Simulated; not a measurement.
# VSn: one candidate of a structure search, part 3 of 3

Where does this trial cell of VSn go when cell and atoms are let free?

DFT PBE, scalar-relativistic, plane waves, PAW. Earlier steps stand in the parts before.

**4. Relaxation on the finer mesh**

The end of the coarse run is made exact in the group found at a tolerance of 0.06 Å and reduced to its primitive cell.

Input file input.yaml:

```yaml
crystal:
  lattice:
    - [0.0, 3.0729282942, 3.0729282942]
    - [3.0729282942, 0.0, 3.0729282942]
    - [3.0729282942, 3.0729282942, 0.0]
  atoms:
    - { symbol: V, position: [0.25, 0.25, 0.25], spin: 1.21 }
    - { symbol: Sn, position: [0.0, 0.0, 0.0] }
basis:
  ecutwfc: 420
kpoints:
  mp_grid: { grid: [16, 16, 16] }
hamiltonian:
  xc: pbe
scf:
  occupations: { method: gaussian, width: 0.1 }
output:
  forces: true
  stress: true
  eigenvalues: true
  populations: true
  write_density: true
  write_potential: true
  elf: true
  volumetric_format: npy
magnetization:
  spin_polarized: true
relax:
  adjacent_minimum: "off"
  f_tol: 0.01
  max_steps: 80
  cell: { stress_tol: 0.05 }
```

Command:

```console
$ dft run input.yaml --threads 1 --pin off --max-ram 2560MiB --backend cpu --events-out ev --progress --plain --runs-dir out
```

Output:

```text
Warning: RAYON_NUM_THREADS=1 ignored (pool sized by the plan → 1); use --threads N
Engine: dft, x86_64-unknown-linux-gnu
Pseudopotentials: kind: paw
Pseudopotential: V, paw, valence charge 13, recommended cutoff 420 eV (normal), V.paw
Pseudopotential: Sn, paw, valence charge 14, recommended cutoff 420 eV (normal), Sn.paw
Functional definition: PBE
  parameter kappa = 0.804
  parameter beta = 0.06672455060314922
  exchange = pbe_x(kappa = kappa, mu = beta*pi^2/3)
  correlation = pbe_c(beta = beta)
Crystal: 2 atoms, lattice volume = 58.035 Å³
Basis set: ecut = 420 eV, 1139 PW (Γ), exchange–correlation on 60×60×60 points (8 copies of the dense FFT grid, shifted against one another)
Bands: 19, of which v1, the nominal top of the filled ones, is band 14 counted from 1 (13 counted from 0)
Symmetry: 24 space group operations
Space group: F-43m (ITA 216), of the structure as read, at distance tolerance 3.9e-5 Å
Magnetic group: BNS 216.74 (UNI 1576), of the structure as read, at distance tolerance 3.9e-5 Å
k-points: 145 of 4096 (time reversal used)
Non-local potential: V, projectors of the file, l = 0: 3, l = 1: 2, l = 2: 3, l = 3: 1
Non-local potential: Sn, projectors of the file, l = 0: 2, l = 1: 2, l = 2: 2, l = 3: 2
PAW form: soft (Blöchl's): semilocal exchange-correlation on the pseudo side does not see the compensation charge
PAW one-centre angular grid: V, 590 points (default); XC on 64 Gauss nodes
PAW one-centre angular grid: Sn, 590 points (default); XC on 64 Gauss nodes
Initial density: superposition of atomic densities (chi_scale 0.1, normalization cell)
Starting moments: Σ|m| = 1.21 μB on 1 of 2 sites
Initial wavefunctions: pseudopotential atomic-orbital guess
Functional: x = pbe(κ = 0.804, μ = 0.2195149727645171), c = pbe(β = 0.06672455060314922)
iter 1 solved again at ethr=1.84e-3 eV; its pass at ethr=3.10e-3 eV (dr2=4.96e-1 eV) is discarded
SCF iter   1: F=—  HF=-8933.891384 eV  |F-HF|=—  |Δ(HF+E_count)|=         —  Δρ=1.66e-2 (↑1.54e-2 ↓1.66e-2)  dr2=4.98e-1  dr2_m=6.62e-3  M=1.000 μB ∫|m|=1.250 μB  β_m=0.30  ethr=1.84e-3  ⟨swp⟩=1.0  Hψ=32042  notcnv=0
Mixer restart at iter 1: flushing history
preconditioner: auto → Kerker (q_TF=auto, 2.402 Å⁻¹)  [metal: Δε(μ)=0.001 eV  Ē_g=14.355 eV  σ=0.100 eV  W_gap=0.01  n_scr=14 (ndim 8)  ℏωp=21.2 eV  f_vac=0.000  D(μ)=4.54/eV (n_scr^D=58)]
spin=Collinear: Kerker preconditioning applied to the charge; magnetization (m = ρ↑ − ρ↓) channel mixes plain (no charge-response kernel on spin).
SCF iter   2: F=—  HF=-8933.799991 eV  |F-HF|=—  |Δ(HF+E_count)|=   9.14e-2  Δρ=1.20e-2 (↑9.30e-3 ↓1.20e-2)  dr2=2.11e-1  dr2_m=3.59e-3  M=1.000 μB ∫|m|=1.282 μB  β_m=0.48  ethr=1.84e-3  ⟨swp⟩=2.0  Hψ=6977  notcnv=0
SCF iter   3: F=—  HF=-8933.940434 eV  |F-HF|=—  |Δ(HF+E_count)|=         —  Δρ=8.07e-3 (↑8.07e-3 ↓6.84e-3)  dr2=1.42e-1  dr2_m=4.28e-3  M=1.014 μB ∫|m|=1.370 μB  β_m=0.48  ethr=7.83e-4  ⟨swp⟩=2.0  Hψ=7893  notcnv=0  defer=3
Mixer restart at iter 3: flushing history
SCF iter   4: F=—  HF=-8933.999538 eV  |F-HF|=—  |Δ(HF+E_count)|=         —  Δρ=6.03e-3 (↑6.03e-3 ↓4.53e-3)  dr2=8.91e-2  dr2_m=2.69e-3  M=1.026 μB ∫|m|=1.405 μB  β_m=0.48  ethr=5.26e-4  ⟨swp⟩=2.0  Hψ=7256  notcnv=0  defer=3
Mixer restart at iter 4: flushing history
SCF iter   5: F=—  HF=-8934.028564 eV  |F-HF|=—  |Δ(HF+E_count)|=   2.90e-2  Δρ=3.46e-3 (↑3.46e-3 ↓3.25e-3)  dr2=4.29e-2  dr2_m=7.48e-4  M=1.023 μB ∫|m|=1.413 μB  β_m=0.74  ethr=3.30e-4  ⟨swp⟩=2.0  Hψ=7923  notcnv=0  defer=39
SCF iter   6: F=—  HF=-8934.030910 eV  |F-HF|=—  |Δ(HF+E_count)|=   2.35e-3  Δρ=9.04e-4 (↑8.64e-4 ↓9.04e-4)  dr2=4.46e-3  dr2_m=2.06e-5  M=1.020 μB ∫|m|=1.429 μB  β_m=0.83  ethr=1.59e-4  ⟨swp⟩=2.0  Hψ=8175  notcnv=0  defer=127
SCF iter   7: F=—  HF=-8934.030975 eV  |F-HF|=—  |Δ(HF+E_count)|=   6.43e-5  Δρ=1.47e-3 (↑1.47e-3 ↓6.73e-4)  dr2=3.18e-3  dr2_m=1.10e-4  M=1.014 μB ∫|m|=1.422 μB  β_m=0.92  ethr=1.65e-5  ⟨swp⟩=2.0  Hψ=7293  notcnv=0  defer=128
SCF iter   8: F=—  HF=-8934.031501 eV  |F-HF|=—  |Δ(HF+E_count)|=   5.27e-4  Δρ=7.07e-4 (↑7.07e-4 ↓3.46e-4)  dr2=7.92e-4  dr2_m=2.24e-5  M=1.017 μB ∫|m|=1.424 μB  β_m=0.92  ethr=1.18e-5  ⟨swp⟩=2.0  Hψ=9793  notcnv=0  defer=128
SCF iter   9: F=—  HF=-8934.031677 eV  |F-HF|=—  |Δ(HF+E_count)|=   1.76e-4  Δρ=4.26e-4 (↑4.26e-4 ↓1.83e-4)  dr2=2.85e-4  dr2_m=8.94e-6  M=1.017 μB ∫|m|=1.424 μB  β_m=0.96  ethr=2.93e-6  ⟨swp⟩=1.7  Hψ=6086  notcnv=0  defer=128
SCF iter  10: F=—  HF=-8934.031707 eV  |F-HF|=—  |Δ(HF+E_count)|=   2.94e-5  Δρ=1.36e-4 (↑1.36e-4 ↓7.82e-5)  dr2=3.44e-5  dr2_m=5.26e-7  M=1.017 μB ∫|m|=1.424 μB  β_m=0.89  ethr=1.06e-6  ⟨swp⟩=2.0  Hψ=6290  notcnv=0  defer=128
SCF iter  11: F=—  HF=-8934.031703 eV  |F-HF|=—  |Δ(HF+E_count)|=   3.78e-6  Δρ=1.28e-5 (↑1.21e-5 ↓1.28e-5)  dr2=4.30e-7  dr2_m=2.98e-9  M=1.016 μB ∫|m|=1.423 μB  β_m=0.94  ethr=1.27e-7  ⟨swp⟩=2.1  Hψ=6632  notcnv=0  defer=128
SCF iter  12: F=—  HF=-8934.031703 eV  |F-HF|=—  |Δ(HF+E_count)|=   2.10e-7  Δρ=7.26e-6 (↑7.26e-6 ↓3.55e-6)  dr2=8.36e-8  dr2_m=3.64e-9  M=1.016 μB ∫|m|=1.423 μB  β_m=0.97  ethr=1.59e-9  ⟨swp⟩=2.8  Hψ=8945  notcnv=0  defer=128
SCF iter  13: F=—  HF=-8934.031703 eV  |F-HF|=—  |Δ(HF+E_count)|=   2.24e-8  Δρ=2.78e-6 (↑2.78e-6 ↓1.33e-6)  dr2=1.26e-8  dr2_m=6.52e-10  M=1.016 μB ∫|m|=1.423 μB  β_m=0.99  ethr=3.10e-10  ⟨swp⟩=2.0  Hψ=6630  notcnv=0  defer=128
SCF iter  14: F=-8934.031703 eV  HF=-8934.031703 eV  |F-HF|=3.22e-10  |Δ(HF+E_count)|=   3.00e-9  Δρ=4.03e-7 (↑4.03e-7 ↓3.04e-7)  dr2=4.55e-10  dr2_m=9.77e-12  M=1.016 μB ∫|m|=1.423 μB  ethr=4.67e-11  ⟨swp⟩=7.9  Hψ=28459  notcnv=0
SCF 1 converged in 14 iterations: F = -8934.031703 eV  dr2 = 4.55e-10
relax step   1: F+E_penalty+E_count = -8934.03170305 eV  Δ(F+E_penalty+E_count) = +0.000e0 eV  max|allowed force component| = 1.185e-16 eV/Å  Δτ_max = 0.0000 Å  P = +0.074 GPa  Ω = 58.035 Å³  (14 SCF iters, dr2 threshold 1.00e-7 eV, accepted)
Crystal: 2 atoms, lattice volume = 58.150 Å³
Initial density: handed on by an earlier stage of this run
Starting moments: Σ|m| = 1.21 μB on 1 of 2 sites; this step starts from the density that it was given
Initial wavefunctions: those handed on with the density
iter 1 solved again at ethr=1.30e-8 eV; its pass at ethr=3.10e-3 eV (dr2=3.52e-6 eV) is discarded
SCF iter   1: F=—  HF=-8934.031694 eV  |F-HF|=—  |Δ(HF+E_count)|=         —  Δρ=1.19e-4 (↑1.19e-4 ↓5.76e-5)  dr2=3.21e-6  dr2_m=3.80e-6  M=1.017 μB ∫|m|=1.426 μB  β_m=0.65  ethr=1.30e-8  ⟨swp⟩=3.0  Hψ=30593  notcnv=0
preconditioner: auto → Kerker (q_TF=auto, 2.164 Å⁻¹)  [metal: Δε(μ)=0.004 eV  Ē_g=14.272 eV  σ=0.100 eV  W_gap=0.03  n_scr=14 (ndim 8)  ℏωp=21.2 eV  f_vac=0.006  D(μ)=5.15/eV (n_scr^D=58)]
spin=Collinear: Kerker preconditioning applied to the charge; magnetization (m = ρ↑ − ρ↓) channel mixes plain (no charge-response kernel on spin).
SCF iter   2: F=—  HF=-8934.031697 eV  |F-HF|=—  |Δ(HF+E_count)|=   3.43e-6  Δρ=3.68e-5 (↑2.38e-5 ↓3.68e-5)  dr2=5.23e-7  dr2_m=3.37e-7  M=1.017 μB ∫|m|=1.426 μB  β_m=0.54  ethr=1.19e-8  ⟨swp⟩=2.0  Hψ=9363  notcnv=0
SCF iter   3: F=—  HF=-8934.031699 eV  |F-HF|=—  |Δ(HF+E_count)|=   2.11e-6  Δρ=2.09e-5 (↑1.08e-5 ↓2.09e-5)  dr2=4.18e-7  dr2_m=7.86e-8  M=1.017 μB ∫|m|=1.426 μB  β_m=0.77  ethr=1.94e-9  ⟨swp⟩=2.0  Hψ=9284  notcnv=0
SCF iter   4: F=—  HF=-8934.031701 eV  |F-HF|=—  |Δ(HF+E_count)|=   1.78e-6  Δρ=9.48e-6 (↑9.48e-6 ↓8.57e-6)  dr2=4.03e-7  dr2_m=7.26e-10  M=1.017 μB ∫|m|=1.426 μB  β_m=0.89  ethr=1.55e-9  ⟨swp⟩=2.0  Hψ=8234  notcnv=0
SCF iter   5: F=—  HF=-8934.031701 eV  |F-HF|=—  |Δ(HF+E_count)|=   1.46e-7  Δρ=9.60e-6 (↑9.60e-6 ↓3.71e-6)  dr2=6.94e-8  dr2_m=6.24e-9  M=1.017 μB ∫|m|=1.426 μB  β_m=0.94  ethr=1.49e-9  ⟨swp⟩=2.8  Hψ=9990  notcnv=0
SCF iter   6: F=—  HF=-8934.031702 eV  |F-HF|=—  |Δ(HF+E_count)|=   1.58e-7  Δρ=3.78e-6 (↑3.78e-6 ↓1.22e-6)  dr2=1.20e-8  dr2_m=1.14e-9  M=1.017 μB ∫|m|=1.426 μB  β_m=0.97  ethr=2.57e-10  ⟨swp⟩=2.0  Hψ=9447  notcnv=0
SCF iter   7: F=—  HF=-8934.031702 eV  |F-HF|=—  |Δ(HF+E_count)|=   2.12e-8  Δρ=1.03e-6 (↑1.03e-6 ↓4.82e-7)  dr2=1.60e-9  dr2_m=5.29e-11  M=1.017 μB ∫|m|=1.426 μB  β_m=0.99  ethr=4.43e-11  ⟨swp⟩=2.0  Hψ=9448  notcnv=0
SCF iter   8: F=-8934.031702 eV  HF=-8934.031702 eV  |F-HF|=4.18e-11  |Δ(HF+E_count)|=   2.30e-9  Δρ=2.08e-7 (↑2.08e-7 ↓1.60e-7)  dr2=8.89e-11  dr2_m=4.48e-13  M=1.017 μB ∫|m|=1.426 μB  ethr=5.92e-12  ⟨swp⟩=5.0  Hψ=27605  notcnv=0
SCF 2 converged in 8 iterations: F = -8934.031702 eV  dr2 = 8.89e-11
relax step   2: F+E_penalty+E_count = -8934.03170156 eV  Δ(F+E_penalty+E_count) = +1.495e-6 eV  max|allowed force component| = 1.989e-16 eV/Å  Δτ_max = 0.0000 Å  P = -0.023 GPa  Ω = 58.150 Å³  energy of the carried Pulay correction = -1.983e-5 eV  (8 SCF iters, dr2 threshold 1.36e-8 eV, accepted)
Initial wavefunctions: pseudopotential atomic-orbital guess (no wavefunctions were taken with the density)
iter 1 solved again at ethr=1.70e-7 eV; its pass at ethr=3.10e-3 eV (dr2=4.60e-5 eV) is discarded
SCF iter   1: F=—  HF=-8934.031721 eV  |F-HF|=—  |Δ(HF+E_count)|=         —  Δρ=1.41e-6 (↑1.41e-6 ↓1.36e-6)  dr2=6.33e-10  dr2_m=1.94e-10  M=1.017 μB ∫|m|=1.426 μB  β_m=0.65  ethr=1.70e-7  ⟨swp⟩=3.4  Hψ=39202  notcnv=0
eigensolver tolerance schedule: the retry pair's looser diagonalisation over-reported the residual by 72712.00 of it (diagonalisation noise at an unbounded share of the residual, at the tolerance the schedule requests for it); recorded, not acted on — ethr = c·dr2/N_el stays at c = 1.0e-1
preconditioner: auto → Kerker (q_TF=auto, 2.164 Å⁻¹)  [metal: Δε(μ)=0.005 eV  Ē_g=14.275 eV  σ=0.100 eV  W_gap=0.03  n_scr=14 (ndim 8)  ℏωp=21.2 eV  f_vac=0.006  D(μ)=5.15/eV (n_scr^D=58)]
spin=Collinear: Kerker preconditioning applied to the charge; magnetization (m = ρ↑ − ρ↓) channel mixes plain (no charge-response kernel on spin).
SCF iter   2: F=—  HF=-8934.031721 eV  |F-HF|=—  |Δ(HF+E_count)|=   3.51e-7  Δρ=7.29e-7 (↑5.99e-7 ↓7.29e-7)  dr2=6.32e-10  dr2_m=4.72e-12  M=1.017 μB ∫|m|=1.426 μB  β_m=0.50  ethr=2.34e-12  ⟨swp⟩=4.1  Hψ=13337  notcnv=0
SCF iter   3: F=—  HF=-8934.031721 eV  |F-HF|=—  |Δ(HF+E_count)|=  1.71e-10  Δρ=4.09e-7 (↑3.18e-7 ↓4.09e-7)  dr2=1.07e-10  dr2_m=1.10e-11  M=1.017 μB ∫|m|=1.426 μB  β_m=0.68  ethr=2.34e-12  ⟨swp⟩=2.0  Hψ=6357  notcnv=0
SCF iter   4: F=—  HF=-8934.031721 eV  |F-HF|=—  |Δ(HF+E_count)|=  1.35e-10  Δρ=1.37e-7 (↑1.37e-7 ↓1.00e-7)  dr2=4.59e-12  dr2_m=3.48e-12  M=1.017 μB ∫|m|=1.426 μB  β_m=0.80  ethr=1.00e-12  ⟨swp⟩=1.4  Hψ=5663  notcnv=0
SCF iter   5: F=—  HF=-8934.031721 eV  |F-HF|=—  |Δ(HF+E_count)|=  5.28e-11  Δρ=1.15e-7 (↑1.15e-7 ↓2.30e-8)  dr2=1.01e-11  dr2_m=1.61e-12  M=1.017 μB ∫|m|=1.426 μB  β_m=0.90  ethr=1.00e-12  ⟨swp⟩=1.0  Hψ=5510  notcnv=0
SCF iter   6: F=—  HF=-8934.031721 eV  |F-HF|=—  |Δ(HF+E_count)|=  3.27e-11  Δρ=4.72e-8 (↑4.72e-8 ↓1.98e-8)  dr2=2.74e-12  dr2_m=2.04e-13  M=1.017 μB ∫|m|=1.426 μB  β_m=0.95  ethr=1.00e-12  ⟨swp⟩=1.4  Hψ=5668  notcnv=0
SCF iter   7: F=-8934.031721 eV  HF=-8934.031721 eV  |F-HF|=9.09e-12  |Δ(HF+E_count)|=  5.46e-12  Δρ=6.61e-8 (↑6.61e-8 ↓3.62e-8)  dr2=8.19e-12  dr2_m=1.35e-13  M=1.017 μB ∫|m|=1.426 μB  ethr=1.00e-12  ⟨swp⟩=5.0  Hψ=22079  notcnv=0
SCF 3 converged in 7 iterations: F = -8934.031721 eV  dr2 = 8.19e-12
relax step   3: F+E_penalty+E_count = -8934.03172094 eV  Δ(F+E_penalty+E_count) = -1.938e-5 eV  max|allowed force component| = 1.833e-16 eV/Å  Δτ_max = 0.0000 Å  P = -0.023 GPa  Ω = 58.150 Å³  stress off target by 2.27e-2 GPa  SCF on the basis re-selected at this cell (its energy is not comparable with the rows above)  (7 SCF iters)
basis re-selected at this cell: Δ(F+E_penalty+E_count) = -1.938e-5 eV, ΔP = -0.000 GPa vs the last step (what re-selecting the basis moved, of the pressure what is left beyond the Pulay correction that the steps carried, after the strain that the cell walked since its last selection, with what the two solves' SCF thresholds leave and, on support functions, any second-order correction that the steps lacked; it is no measure of the basis error at this ecutwfc). This SCF's stress stands 2.27e-2 GPa from its target on what of the cell is left free (relax.cell.stress_tol is 5.00e-2 GPa) and its largest allowed force component is 1.83e-16 eV/Å (relax.f_tol is 1.00e-2 eV/Å): within both
SCF converged after 7 iterations
Magnetization: 1.0169 μB (14.0085 up, 12.9915 down)
Absolute magnetization: 1.4313 μB (∫|ρ↑−ρ↓|, with the PAW one-centre terms)
Spin contamination: 0.0684 ħ² per cell (⟨S²⟩ above its minimum at these occupations)
Per-site moments (μB) at R_I (Å): [(1.0975443137364036, 1.0984858733644567), (-0.093907958445728, 1.0984858733644567)]
Free energy (F): -8934.031721 eV
Harris-Foulkes:  -8934.031721 eV  (|F-HF|=9.09e-12)
Internal energy: -8934.005977 eV  (E = F + TS)
E sigma→0 (E₀):  -8934.018849 eV
Entropy (-TS):   -0.025744 eV (-12.872 meV/atom)
Fermi energy:    7.244036 eV
--- Per-component energies (eV) ---
  E_band       = -382.363494
  E_kinetic    = 519.630938
  E_local      = -2621.688666  (includes V_loc(G=0)·N_el)
  E_nonlocal   = -73.320872
  E_hartree    = 1303.543607
  E_xc         = -509.479570
  E_vxc        = -256.741099  (∫ρ·V_xc dr)
  E_paw        = -5251.788697  (= ΣΔE_a)
  E_vpaw       = -557.331171  (= ΣTr[D̂ρ^β])
  E_aug_tail   = 0.000259  (compensation charges beyond the density's cutoff)
  E_ewald      = -2300.902975
  E_smearing   = -0.025744  (= −TS)
  E_closure    = 0.000000  (closes the sum)
  Σ components = -8934.031721   (vs F -8934.031721, Δ=0.00e0)
--- Forces (eV/Å), atoms counted from 1 ---
  atom   1  V      0.00000000     0.00000000     0.00000000
  atom   2  Sn    -0.00000000    -0.00000000    -0.00000000
  max |Σ_I F_I| component: 3.18e-16 eV/Å
--- Stress (GPa, compression-positive) ---
       -0.022745      -0.000000      -0.000000
       -0.000000      -0.022745      -0.000000
       -0.000000      -0.000000      -0.022745
  P = ⅓ Tr σ = -0.0227 GPa (-0.227 kbar)
--- Band table (eV; the first three rows and the last of 290) ---
  k-point 0 ↑: bands = ["-57.3591", "-31.2229", "-31.2229", "-31.2229", "-12.9677", "-12.9677", "-12.9677", "-12.9338", "-12.9338", "-0.6650", "6.1026", "6.1026", "6.1026", "7.2117", "7.2117", "12.6067", "12.6067", "12.6067", "12.6489"]
  k-point 1 ↑: bands = ["-57.3591", "-31.2230", "-31.2229", "-31.2229", "-12.9679", "-12.9676", "-12.9676", "-12.9337", "-12.9337", "-0.6263", "6.0594", "6.1133", "6.1133", "7.2069", "7.2069", "11.8640", "12.4662", "12.4662", "13.0001"]
  k-point 2 ↑: bands = ["-57.3591", "-31.2233", "-31.2229", "-31.2229", "-12.9685", "-12.9673", "-12.9673", "-12.9334", "-12.9334", "-0.5122", "5.9347", "6.1427", "6.1427", "7.1963", "7.1963", "10.9281", "12.1540", "12.1540", "13.1265"]
  k-point 144 ↓: bands = ["-56.2107", "-30.0898", "-30.0892", "-30.0881", "-13.0011", "-13.0009", "-12.9907", "-12.9632", "-12.9573", "1.1787", "5.6320", "5.7176", "6.9947", "7.6366", "8.2429", "8.5789", "8.8832", "9.6218", "14.8674"]
--- Relaxed structure (2 steps of the walk, 2 accepted, 1 SCFs on fresh bases) ---
  F+E_penalty+E_count = -8934.03172094 eV   max|allowed force component| = 1.833e-16 eV/Å   (the final SCF, on the basis selected at the relaxed cell)
  cell:  # Å, volume = 58.1500 Å³
    - [2.547686016447795e-34, 3.0749629803053105, 3.0749629803053105]
    - [3.0749629803053105, 8.662132455922504e-34, 3.0749629803053105]
    - [3.0749629803053105, 3.0749629803053105, 1.630519050526589e-33]
  atoms:
    - { symbol: V, position: [0.24999999999999997, 0.24999999999999997, 0.24999999999999997] }
    - { symbol: Sn, position: [-4.491643349057874e-34, 1.5668523310667e-34, 7.625348011191276e-34] }
--- Löwdin populations: 2 sites ---
  site symbol       q [e]    m [muB]
     0      V     12.3496     1.3515
     1     Sn     14.5771    -0.3512
  spilling = 0.002715 (of n_electrons = 27.000000)
```

Run time: 3 min. Hardware: 1 thread of Intel Xeon Platinum 8259CL at 2.50GHz (Skylake/Cascade Lake), shared host; peak memory 0.67 GiB.

The steps of the relaxation:

```csv
step,E - E(step 1) (eV/cell),largest force component (eV/Å),pressure (GPa),volume (Å³)
1,0.0000,0.0000,0.07,58.03
2,0.0000,0.0000,-0.02,58.15
3,0.0000,0.0000,-0.02,58.15
```

Step 1 is the start. Step 3 repeats the geometry before it on a plane-wave basis chosen anew for that cell, so its energy need not be comparable with the rows above.

Lengths and angles in the start's conventional setting:

|  | before | after | change |
| --- | --- | --- | --- |
| a (Å) | 6.146 | 6.150 | +0.1 % |
| b (Å) | 6.146 | 6.150 | +0.1 % |
| c (Å) | 6.146 | 6.150 | +0.1 % |
| volume (Å³/atom) | 29.02 | 29.07 | +0.2 % |
| shortest distance (Å) | 2.661 | 2.663 | +0.1 % |
| space group (0.01 Å) | F-43m | F-43m | same |

Forces and stress were held to the start's 24 operations: a distortion of lower symmetry was not tested.

Site by site:

```
atom  moment in the atom's sphere (μB)  Löwdin electrons
  V1                              1.10             12.35
 Sn2                             -0.09             14.58
```

Axes a, b and c in the maps are those of this run's conventional cell (a, b, c = 6.150, 6.150, 6.150 Å).

Density in a lattice plane of the grid's cell (edges 6.15 and 6.15 Å, at 0.000 of the third edge), which holds Sn.

Values in e/Å³, 12 rows by 12 columns:
```
 5.21  1.93  0.36  0.12  0.05  0.03  0.03  0.03  0.05  0.12  0.36  1.93
 0.51  0.36  0.19  0.10  0.06  0.05  0.05  0.05  0.06  0.10  0.19  0.36
 0.13  0.12  0.10  0.09  0.10  0.12  0.13  0.12  0.10  0.09  0.10  0.12
 0.05  0.05  0.06  0.10  0.19  0.36  0.51  0.35  0.19  0.10  0.06  0.05
 0.03  0.03  0.05  0.12  0.36  1.93  5.22  1.93  0.35  0.12  0.05  0.03
 0.02  0.03  0.05  0.13  0.51  5.21 16.62  5.22  0.51  0.13  0.05  0.03
 0.03  0.03  0.05  0.12  0.36  1.93  5.21  1.93  0.36  0.12  0.05  0.03
 0.05  0.05  0.06  0.10  0.19  0.36  0.51  0.36  0.19  0.10  0.06  0.05
 0.13  0.12  0.10  0.09  0.10  0.12  0.13  0.12  0.10  0.09  0.10  0.12
 0.51  0.35  0.19  0.10  0.06  0.05  0.05  0.05  0.06  0.10  0.19  0.36
 5.22  1.93  0.35  0.12  0.05  0.03  0.03  0.03  0.05  0.12  0.36  1.93
16.62  5.22  0.51  0.13  0.05  0.03  0.02  0.03  0.05  0.13  0.51  5.21
```
Columns run along the first of these edges and rows up along the second, over one cell in 12 and 12 even steps from the bottom left corner. Atoms in the plane (fractional): Sn at (0.00, 0.00), Sn at (0.50, 0.50).

ELF in the same plane.

Ten even steps from '0' (0.00) to '9' (0.55):
```
002568974211111247986520
235679863211111236897653
566798632233433223689766
788986323467776432368988
999753235799999753235799
776432368988788986323467
433223689766566798632233
111236897653235679863211
111247986520002568974211
111258986410001468985211
111247986520002568974211
111236897653235679863211
433223689766566798632233
776432368988788986323467
999753235799999753235799
788986323467776432368988
566798632233433223689766
235679863211111236897653
002568974211111247986520
001468985211111258986410
```
Columns run along the first of these edges and rows up along the second, over one cell in 24 and 20 even steps from the bottom left corner. Atoms in the plane (fractional): Sn at (0.00, 0.00), Sn at (0.50, 0.50).

Both are smooth fields of the valence electrons: close to the nuclei they are not physical.

Spin density (up less down) in a lattice plane of the grid's cell (edges 6.15 and 6.15 Å, at 0.000 of the third edge), which holds Sn.

Ten even steps from '0' (-0.02 e/Å³) to '9' (0.01 e/Å³):
```
765101466777777766410156
541013567777777776530014
000135778777777787753100
012357998766566789975321
344679997644344679997644
566789975321112357998766
777787753100000135778777
777776531014541003567777
777766410156765101466777
777765310267976201356777
777766410156765101466777
777776530014541013567777
777787753100000135778777
566789975321012357998766
344679997644344679997644
112357998766566789975321
000135778777777787753100
541003567777777776531014
765101466777777766410156
976201356777777765310267
```
Columns run along the first of these edges and rows up along the second, over one cell in 24 and 20 even steps from the bottom left corner. Atoms in the plane (fractional): Sn at (0.00, 0.00), Sn at (0.50, 0.50).

Maxima of ELF outside the ion cores: 0.57 between the atoms, 1.5 Å from Sn.

**5. Results**

What follows sums up all 3 parts. Changes of volume or cell count from the first structure of part 1.

```
                              quantity                                                                      value
symmetry at the end (tolerance 0.05 Å)                                                space group F-43m (No. 216)
                     conventional cell  a = 6.150 Å, b = 6.150 Å, c = 6.150 Å, α = 90.00°, β = 90.00°, γ = 90.00°
                                volume                                                              29.07 Å³/atom
     energy over the elements, grey Sn                                                              +1.30 eV/atom
                       gap on the mesh                                                               none (metal)
                          total moment                                                               1.02 μB/cell
```

**Reading.** The space group F-43m (No. 216) is kept, and the volume per atom grows by 27.5 % from the first guess. The formation energy is positive, so the separate elements lie lower. No finished test with a distortion of lower symmetry is shown, so the end may be a saddle point. Other magnetic orders were not searched.
